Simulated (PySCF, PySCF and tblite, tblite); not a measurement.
# C₆H₆O₂S: telling isomers apart by computed NMR, part 2 of 4

PySCF and tblite. Atoms count from 0.

## Step 7: Boltzmann average, isomer A: properties at KT3/pcSseg-1 in water

The job: settings as JSON, then the geometry in Å.

```
{"job": {"study": "conf", "smiles": "COC(=O)c1cccs1", "search": {"seed": 9478, "n_embed": 90, "ff_keep": 18, "window": 2.5, "nmax": 4, "temps": [250, 298.15, 350], "t_ref": 298.15, "order": 0.0005}, "level": {"nmr": {"xc": "KT3", "basis": "pcSseg-1", "solvent": "water"}, "sp": {"xc": "B3LYP", "basis": "def2-SVP", "solvent": "water"}}, "kind": "conf"}, "charge": 0, "multiplicity": 1}
C     -2.998702    -0.481255    -0.543629
O     -1.584882    -0.584332    -0.503029
C     -0.951617     0.317329     0.267272
O     -1.517567     1.175074     0.900648
C      0.493513     0.124689     0.237980
C      1.436491     0.861933     0.906525
C      2.744851     0.412130     0.662641
C      2.776628    -0.654905    -0.184189
S      1.215972    -1.134892    -0.702066
H     -3.341491    -1.274384    -1.202798
H     -3.296905     0.495927    -0.929275
H     -3.417068    -0.604681     0.457483
H      1.177472     1.688926     1.542018
H      3.622969     0.857525     1.094005
H      3.635923    -1.191095    -0.535925
```

The program printed:

```text
conformer  sym    E(xTB)   E(DFT)   G(298.15 K)  weight  dipole/D
    1     Cs      0.000    0.000    0.000   0.6215    2.385
    2     Cs      0.747    0.223    0.294   0.3785    3.130

mean shielding (ppm) by class
class atoms           250 K   298.15 K      350 K
  0 C  0             131.42    131.414    131.409
  1 O  1            145.245    145.316    145.372
  2 C  2             27.259     27.255     27.251
  3 O  3            -23.254    -23.412    -23.537
  4 C  4             55.452      55.39     55.341
  5 C  5             57.223     57.225     57.226
  6 C  6             62.319     62.307     62.298
  7 C  7             53.841     53.844     53.847
  8 S  8             297.93    297.934    297.938
  9 H  9,10,11       27.597     27.597     27.597
 10 H  12            23.826     23.828      23.83
 11 H  13            24.352     24.352     24.352
 12 H  14            24.159     24.157     24.156
```

The search (ETKDG and KDG, MMFF94s, GFN2-xTB) embedded 90 structures, kept 2 distinct ones after the force field and 2 after xTB; 2 were carried on (window 2.5 kcal/mol at the search's own energies). Energies: B3LYP/def2-SVP in water with D3(BJ).

The conformers at 298 K:

```tsv
no.	group	mirror pair	ΔE xTB	ΔE DFT	ΔG	weight (%)	μ (D)	C0–O1–C2–O3 (°)	O1–C2–C4–S8 (°)	A, B, C (GHz)
1	Cs	no	0.00	0.00	0.00	62.1	2.38	0	0	3.35, 0.98, 0.76
2	Cs	no	0.75	0.22	0.29	37.9	3.13	0	-180	3.50, 0.94, 0.74
```

Energies in kcal/mol. ΔG holds xTB vibrations and rotation, symmetry numbers and mirror pairs.

Weights (%) by temperature:

```tsv
no.	250 K	298 K	350 K
1	64.1	62.1	60.6
2	35.9	37.9	39.4
```

Other ways of weighting, at the same temperature:

```tsv
scheme	1	2	mean μ (D)
DFT free energy	62	38	2.67
DFT energy, symmetry counted	59	41	2.69
DFT energy alone	59	41	2.69
xTB energy, symmetry counted	78	22	2.55
xTB free energy	80	20	2.54
lowest conformer only	100	0	2.38
equal weights	50	50	2.76
conformers found from three starts alone	100	0	2.38
```

Shifts against references run at the same level ($^{13}$C TMS 185.6, $^{1}$H TMS 31.74 ppm of shielding), by class of atoms, at 298 K:

```tsv
atoms	environment	no. 1	no. 2	average
C2	ester carbonyl carbon	158.2	158.4	158.3
C7	aromatic CH next to the ring sulfur	131.8	131.6	131.7
C4	substituted aromatic carbon next to the ring sulfur	129.0	132.2	130.2
C5	aromatic CH	128.4	128.3	128.3
C6	aromatic CH	123.0	123.6	123.3
C0	methyl carbon bonded to O	54.0	54.3	54.1
H12	hydrogen on an aromatic CH	7.96	7.83	7.91
H14	hydrogen on an aromatic CH next to the ring sulfur	7.55	7.63	7.58
H13	hydrogen on an aromatic CH	7.39	7.37	7.39
H9, H10, H11	hydrogen on a methyl carbon bonded to O	4.13	4.15	4.14
O3	ester carbonyl oxygen	-20.3 (σ)	-28.5 (σ)	-23.4 (σ)
O1	ester alkoxy oxygen	143.9 (σ)	147.6 (σ)	145.3 (σ)
S8	aromatic ring sulfur	298 (σ)	298 (σ)	298 (σ)
```

Effective distances for nuclear Overhauser effects, ⟨r⁻⁶⟩^(−1/6) over all pairs of two classes (Å): H12···H13 2.62; H13···H14 2.62.

## Step 8: GFN2-xTB relaxation, isomer B, conformer 1

The job: settings as JSON, then the geometry in Å.

```
{"job": {"xc": "GFN2-xTB", "basis": "xTB", "kind": "relax"}, "charge": 0, "multiplicity": 1}
C      2.591200    -0.998500    -0.718300
O      1.233100    -0.512700    -0.750800
C      0.744400    -0.217400     0.495000
O      1.358300    -0.324300     1.531100
C     -0.642000     0.270000     0.433600
C     -1.450300     0.440400    -0.755700
C     -2.705900     0.923100    -0.478900
S     -2.934000     1.176100     1.202400
C     -1.349400     0.636800     1.555000
H      2.880700    -1.208200    -1.742400
H      2.647200    -1.924900    -0.141700
H      3.250500    -0.236900    -0.307800
H     -1.113400     0.221000    -1.749300
H     -3.499100     1.134000    -1.177200
H     -1.015700     0.629400     2.583100
```

The program printed:

```text
step      E/eV     max force
  0    -742.03916    1.369
  1    -742.08884    0.618
  2    -742.10152    0.250
  3    -742.10589    0.230
  4    -742.11035    0.186
  5    -742.11360    0.200
  6    -742.11584    0.140
  7    -742.11682    0.134
  8    -742.11757    0.073
  9    -742.11847    0.097
 10    -742.11911    0.074
 11    -742.11952    0.055
 12    -742.11974    0.040
 13    -742.11974    0.040
 14    -742.11985    0.035
 15    -742.12012    0.039
 16    -742.12019    0.035
 17    -742.12028    0.032
 18    -742.12036    0.026
 19    -742.12048    0.033
 20    -742.12066    0.040
 21    -742.12086    0.046
 22    -742.12104    0.046
 23    -742.12122    0.039
 24    -742.12144    0.043
 25    -742.12170    0.047
 26    -742.12189    0.029
 27    -742.12197    0.019
 28    -742.12201    0.018
 29    -742.12205    0.018
 30    -742.12210    0.018
 31    -742.12214    0.019
 32    -742.12218    0.020
 33    -742.12222    0.017
 34    -742.12224    0.010
 35    -742.12225    0.010
 36    -742.12225    0.007
 37    -742.12226    0.005
 38    -742.12227    0.005
 39    -742.12227    0.005
 40    -742.12227    0.003
```

Relaxing gained 0.083 eV and moved the atoms by 0.05 Å on average (rms).

GFN2-xTB relaxation, isomer B, conformer 2:

The job: settings as JSON, then the geometry in Å.

```
{"job": {"xc": "GFN2-xTB", "basis": "xTB", "kind": "relax"}, "charge": 0, "multiplicity": 1}
C      2.929700    -0.196900     0.045900
O      1.550100    -0.542800    -0.178300
C      0.675200     0.418400     0.202600
O      0.984600     1.513400     0.665100
C     -0.725600     0.034400    -0.023700
C     -1.870100     0.859700     0.260400
C     -3.060000     0.256800    -0.055100
S     -2.824600    -1.304000    -0.697800
C     -1.125500    -1.178700    -0.562700
H      3.538800    -1.033800    -0.274000
H      3.105900    -0.018600     1.108800
H      3.184900     0.682200    -0.545700
H     -1.802800     1.857300     0.698000
H     -4.054300     0.652500     0.067100
H     -0.510700    -1.991900    -0.881300
```

The program printed:

```text
step      E/eV     max force
  0    -742.02566    1.679
  1    -742.06824    1.807
  2    -742.09246    0.316
  3    -742.09787    0.252
  4    -742.10329    0.233
  5    -742.10836    0.184
  6    -742.11183    0.156
  7    -742.11415    0.096
  8    -742.11542    0.083
  9    -742.11641    0.090
 10    -742.11716    0.089
 11    -742.11766    0.057
 12    -742.11794    0.042
 13    -742.11812    0.038
 14    -742.11812    0.038
 15    -742.11819    0.027
 16    -742.11826    0.037
 17    -742.11828    0.020
 18    -742.11830    0.016
 19    -742.11831    0.007
 20    -742.11831    0.007
 21    -742.11832    0.006
 22    -742.11832    0.005
 23    -742.11833    0.004
```

The energy fell by 0.093 eV, and the atoms moved 0.04 Å (root mean square).

## Step 9: Shieldings, isomer B, conformer 1: KT3/pcSseg-1 in water

The job: settings as JSON, then the geometry in Å.

```
{"job": {"xc": "KT3", "basis": "pcSseg-1", "solvent": "water", "kind": "nmr", "pop": false}, "charge": 0, "multiplicity": 1}
C      2.549990    -0.987537    -0.733843
O      1.215657    -0.506829    -0.703637
C      0.731333    -0.208905     0.513752
O      1.369641    -0.333454     1.530501
C     -0.653278     0.280560     0.447043
C     -1.417572     0.432599    -0.742982
C     -2.662051     0.902892    -0.497018
S     -2.934734     1.171816     1.184343
C     -1.356835     0.645935     1.562545
H      2.782442    -1.174648    -1.779063
H      2.635799    -1.906821    -0.150381
H      3.231212    -0.243237    -0.315750
H     -1.036288     0.196887    -1.718787
H     -3.447031     1.112391    -1.195864
H     -1.012701     0.626340     2.577229
```

The program printed:

```text
coarse grid: 14032 points
cycle   1  E = -789.1612611977  dE =  1.568e+00  |g| = 1.031e+00  |ddm| = 4.009e+00
cycle   2  E = -788.4944201201  dE =  6.668e-01  |g| = 2.031e+00  |ddm| = 3.035e+00
cycle   3  E = -789.3262317119  dE = -8.318e-01  |g| = 4.309e-01  |ddm| = 2.460e+00
cycle   4  E = -789.3610785537  dE = -3.485e-02  |g| = 1.545e-01  |ddm| = 4.524e-01
cycle   5  E = -789.3653015912  dE = -4.223e-03  |g| = 4.079e-02  |ddm| = 1.335e-01
cycle   6  E = -789.3656404476  dE = -3.389e-04  |g| = 1.463e-02  |ddm| = 4.902e-02
cycle   7  E = -789.3656865790  dE = -4.613e-05  |g| = 5.120e-03  |ddm| = 1.851e-02
cycle   8  E = -789.3656927969  dE = -6.218e-06  |g| = 1.663e-03  |ddm| = 5.853e-03
final grid: 133648 points
cycle   9  E = -789.4617053641  dE = -2.529e-04  |g| = 2.051e-02  |ddm| = 8.346e-02
cycle  10  E = -789.4615385184  dE =  1.668e-04  |g| = 3.588e-02  |ddm| = 4.618e-02
cycle  11  E = -789.4617699934  dE = -2.315e-04  |g| = 4.792e-03  |ddm| = 3.163e-02
cycle  12  E = -789.4617736165  dE = -3.623e-06  |g| = 2.450e-03  |ddm| = 5.450e-03
cycle  13  E = -789.4617747383  dE = -1.122e-06  |g| = 6.280e-04  |ddm| = 2.138e-03
cycle  14  E = -789.4617748202  dE = -8.181e-08  |g| = 1.215e-04  |ddm| = 6.286e-04
cycle  15  E = -789.4617748238  dE = -3.635e-09  |g| = 4.194e-05  |ddm| = 1.592e-04
cycle  16  E = -789.4617748241  dE = -2.958e-10  |g| = 2.469e-05  |ddm| = 5.586e-05
converged SCF energy = -789.4617748241

GIAO shielding tensors (ppm)
atom      isotropic    diamagn.    paramagn.     s11        s22        s33       span
  0 C      131.504     242.130    -110.627    101.996    115.766    176.749     74.753
  1 O      139.915     403.543    -263.627    -28.062    220.437    227.370    255.432
  2 C       26.429     250.762    -224.334    -53.626     63.832     69.080    122.707
  3 O      -27.967     406.173    -434.140   -236.903   -156.481    309.484    546.387
  4 C       58.139     255.912    -197.773      0.133     50.181    124.102    123.969
  5 C       63.580     246.047    -182.468     -9.891     48.694    151.935    161.826
  6 C       61.974     260.179    -198.205    -13.342     58.189    141.074    154.416
  7 S      291.312    1057.751    -766.439    164.763    290.881    418.291    253.527
  8 C       54.728     249.089    -194.361    -27.564     44.133    147.614    175.179
  9 H       27.624      27.865      -0.240     23.744     26.245     32.884      9.140
 10 H       27.532      28.031      -0.499     23.871     25.246     33.478      9.607
 11 H       27.526      28.035      -0.509     23.866     25.248     33.462      9.596
 12 H       24.128      33.007      -8.880     20.060     24.610     27.714      7.654
 13 H       24.476      30.489      -6.013     21.143     24.790     27.494      6.351
 14 H       23.701      31.696      -7.996     20.328     24.222     26.552      6.224
```

Wall time 71 s (1 thread of Intel Xeon at 2.50GHz, shared host); peak memory 0.79 GiB.

This run: HOMO -6.19 eV, LUMO -2.08 eV; dipole 2.58 D.

## Step 10: Single-point energy, isomer B, conformer 1: B3LYP/def2-SVP in water

Changed since step 9:

```diff
@@ -1,2 +1,2 @@
-{"job": {"xc": "KT3", "basis": "pcSseg-1", "solvent": "water", "kind": "nmr", "pop": false}, "charge": 0, "multiplicity": 1}
+{"job": {"xc": "B3LYP", "basis": "def2-SVP", "solvent": "water", "kind": "sp"}, "charge": 0, "multiplicity": 1}
 C      2.549990    -0.987537    -0.733843
```

The program printed:

```text
coarse grid: 14032 points
cycle   1  E = -780.2214222108  dE =  1.664e+00  |g| = 9.209e-01  |ddm| = 4.598e+00
cycle   2  E = -779.8842662384  dE =  3.372e-01  |g| = 1.607e+00  |ddm| = 2.589e+00
cycle   3  E = -780.3737866320  dE = -4.895e-01  |g| = 2.461e-01  |ddm| = 1.834e+00
cycle   4  E = -780.3848129598  dE = -1.103e-02  |g| = 8.731e-02  |ddm| = 2.998e-01
cycle   5  E = -780.3862190841  dE = -1.406e-03  |g| = 1.678e-02  |ddm| = 7.811e-02
cycle   6  E = -780.3862776347  dE = -5.855e-05  |g| = 6.337e-03  |ddm| = 2.158e-02
cycle   7  E = -780.3862874048  dE = -9.770e-06  |g| = 1.477e-03  |ddm| = 8.652e-03
final grid: 133648 points
cycle   8  E = -780.5040959914  dE = -3.321e-05  |g| = 6.852e-03  |ddm| = 3.026e-02
cycle   9  E = -780.5040797357  dE =  1.626e-05  |g| = 1.083e-02  |ddm| = 1.788e-02
cycle  10  E = -780.5041070636  dE = -2.733e-05  |g| = 1.367e-03  |ddm| = 1.200e-02
cycle  11  E = -780.5041074399  dE = -3.763e-07  |g| = 2.824e-04  |ddm| = 1.318e-03
cycle  12  E = -780.5041074529  dE = -1.306e-08  |g| = 1.281e-04  |ddm| = 3.611e-04
cycle  13  E = -780.5041074562  dE = -3.222e-09  |g| = 3.198e-05  |ddm| = 1.297e-04
cycle  14  E = -780.5041074564  dE = -2.140e-10  |g| = 1.140e-05  |ddm| = 4.436e-05
converged SCF energy = -780.5041074564
```

Wall time 33 s (1 thread of Intel Xeon at 2.50GHz, shared host); peak memory 0.66 GiB.

Key values: HOMO -6.89 eV, LUMO -1.26 eV; dipole 2.47 D.

## Step 11: Shieldings, isomer B, conformer 2: KT3/pcSseg-1 in water

The job: settings as JSON, then the geometry in Å.

```
{"job": {"xc": "KT3", "basis": "pcSseg-1", "solvent": "water", "kind": "nmr", "pop": false}, "charge": 0, "multiplicity": 1}
C      2.900786    -0.193347     0.046533
O      1.533067    -0.515039    -0.155663
C      0.652415     0.436140     0.203131
O      0.978298     1.500968     0.666589
C     -0.736706     0.019300    -0.038277
C     -1.850890     0.852176     0.261356
C     -3.030164     0.265259    -0.044798
S     -2.815475    -1.313468    -0.704091
C     -1.118112    -1.183302    -0.566527
H      3.469390    -1.056261    -0.290388
H      3.091942     0.003845     1.103569
H      3.171503     0.693958    -0.529767
H     -1.742362     1.833729     0.684002
H     -4.021624     0.654458     0.071842
H     -0.486481    -1.990427    -0.878141
```

The program printed:

```text
coarse grid: 14032 points
cycle   1  E = -789.1608240525  dE =  1.564e+00  |g| = 1.030e+00  |ddm| = 4.004e+00
cycle   2  E = -788.4713435909  dE =  6.895e-01  |g| = 2.050e+00  |ddm| = 3.049e+00
cycle   3  E = -789.3240644228  dE = -8.527e-01  |g| = 4.383e-01  |ddm| = 2.523e+00
cycle   4  E = -789.3605020914  dE = -3.644e-02  |g| = 1.554e-01  |ddm| = 4.572e-01
cycle   5  E = -789.3647207562  dE = -4.219e-03  |g| = 4.168e-02  |ddm| = 1.297e-01
cycle   6  E = -789.3650724637  dE = -3.517e-04  |g| = 1.414e-02  |ddm| = 4.869e-02
cycle   7  E = -789.3651165881  dE = -4.412e-05  |g| = 4.789e-03  |ddm| = 1.843e-02
cycle   8  E = -789.3651218624  dE = -5.274e-06  |g| = 1.581e-03  |ddm| = 5.714e-03
final grid: 133648 points
cycle   9  E = -789.4619793836  dE = -2.482e-04  |g| = 2.142e-02  |ddm| = 8.395e-02
cycle  10  E = -789.4617781383  dE =  2.012e-04  |g| = 3.821e-02  |ddm| = 4.991e-02
cycle  11  E = -789.4620504518  dE = -2.723e-04  |g| = 5.267e-03  |ddm| = 3.514e-02
cycle  12  E = -789.4620555931  dE = -5.141e-06  |g| = 2.534e-03  |ddm| = 6.399e-03
cycle  13  E = -789.4620569115  dE = -1.318e-06  |g| = 6.209e-04  |ddm| = 2.247e-03
cycle  14  E = -789.4620569885  dE = -7.703e-08  |g| = 1.594e-04  |ddm| = 6.480e-04
cycle  15  E = -789.4620569947  dE = -6.197e-09  |g| = 4.677e-05  |ddm| = 1.890e-04
cycle  16  E = -789.4620569951  dE = -3.843e-10  |g| = 2.586e-05  |ddm| = 5.531e-05
converged SCF energy = -789.4620569951

GIAO shielding tensors (ppm)
atom      isotropic    diamagn.    paramagn.     s11        s22        s33       span
  0 C      131.548     242.079    -110.532    101.697    115.910    177.036     75.339
  1 O      145.381     403.179    -257.798    -20.367    223.831    232.680    253.048
  2 C       26.842     251.451    -224.609    -54.328     65.306     69.548    123.876
  3 O      -31.451     406.270    -437.721   -234.185   -160.279    300.111    534.296
  4 C       57.812     255.509    -197.697      3.415     47.219    122.800    119.385
  5 C       62.998     244.179    -181.181    -13.320     50.795    151.520    164.840
  6 C       62.401     260.698    -198.297    -14.084     57.990    143.298    157.382
  7 S      286.982    1058.372    -771.390    176.761    290.866    393.319    216.557
  8 C       55.122     250.130    -195.008    -22.279     39.113    148.531    170.810
  9 H       27.651      27.596       0.055     23.794     26.234     32.926      9.132
 10 H       27.552      28.087      -0.534     23.886     25.244     33.527      9.640
 11 H       27.548      28.057      -0.509     23.887     25.240     33.518      9.631
 12 H       24.080      32.239      -8.159     20.365     24.903     26.972      6.607
 13 H       24.465      30.110      -5.645     21.227     24.680     27.488      6.261
 14 H       23.790      32.404      -8.613     20.019     24.027     27.324      7.305
```

Run time: 70 s. Hardware: 1 thread of Intel Xeon at 2.50GHz, shared host; peak memory 0.78 GiB.

Key values: HOMO -6.20 eV, LUMO -2.08 eV; dipole 2.28 D.

## Step 12: Single-point energy, isomer B, conformer 2: B3LYP/def2-SVP in water

Changed since step 11:

```diff
@@ -1,2 +1,2 @@
-{"job": {"xc": "KT3", "basis": "pcSseg-1", "solvent": "water", "kind": "nmr", "pop": false}, "charge": 0, "multiplicity": 1}
+{"job": {"xc": "B3LYP", "basis": "def2-SVP", "solvent": "water", "kind": "sp"}, "charge": 0, "multiplicity": 1}
 C      2.900786    -0.193347     0.046533
```

The program printed:

```text
coarse grid: 14032 points
cycle   1  E = -780.2212518855  dE =  1.660e+00  |g| = 9.198e-01  |ddm| = 4.598e+00
cycle   2  E = -779.8786320952  dE =  3.426e-01  |g| = 1.613e+00  |ddm| = 2.579e+00
cycle   3  E = -780.3731275299  dE = -4.945e-01  |g| = 2.484e-01  |ddm| = 1.837e+00
cycle   4  E = -780.3844001731  dE = -1.127e-02  |g| = 8.660e-02  |ddm| = 2.939e-01
cycle   5  E = -780.3857656508  dE = -1.365e-03  |g| = 1.670e-02  |ddm| = 7.546e-02
cycle   6  E = -780.3858226693  dE = -5.702e-05  |g| = 6.389e-03  |ddm| = 2.177e-02
cycle   7  E = -780.3858327541  dE = -1.008e-05  |g| = 1.411e-03  |ddm| = 8.951e-03
cycle   8  E = -780.3858332049  dE = -4.508e-07  |g| = 4.743e-04  |ddm| = 1.982e-03
final grid: 133648 points
cycle   9  E = -780.5043635870  dE = -3.732e-05  |g| = 6.069e-03  |ddm| = 3.402e-02
cycle  10  E = -780.5043548937  dE =  8.693e-06  |g| = 8.790e-03  |ddm| = 1.395e-02
cycle  11  E = -780.5043720579  dE = -1.716e-05  |g| = 1.128e-03  |ddm| = 9.054e-03
cycle  12  E = -780.5043723024  dE = -2.445e-07  |g| = 2.915e-04  |ddm| = 1.196e-03
cycle  13  E = -780.5043723168  dE = -1.441e-08  |g| = 1.259e-04  |ddm| = 3.579e-04
cycle  14  E = -780.5043723198  dE = -3.066e-09  |g| = 3.104e-05  |ddm| = 1.277e-04
cycle  15  E = -780.5043723200  dE = -1.951e-10  |g| = 9.299e-06  |ddm| = 3.840e-05
converged SCF energy = -780.5043723200
```

It took 31 s on 1 thread of Intel Xeon at 2.50GHz, shared host; peak memory 0.65 GiB.

In short: HOMO -6.91 eV, LUMO -1.26 eV; dipole 2.26 D.

[end of part 2 of 4]
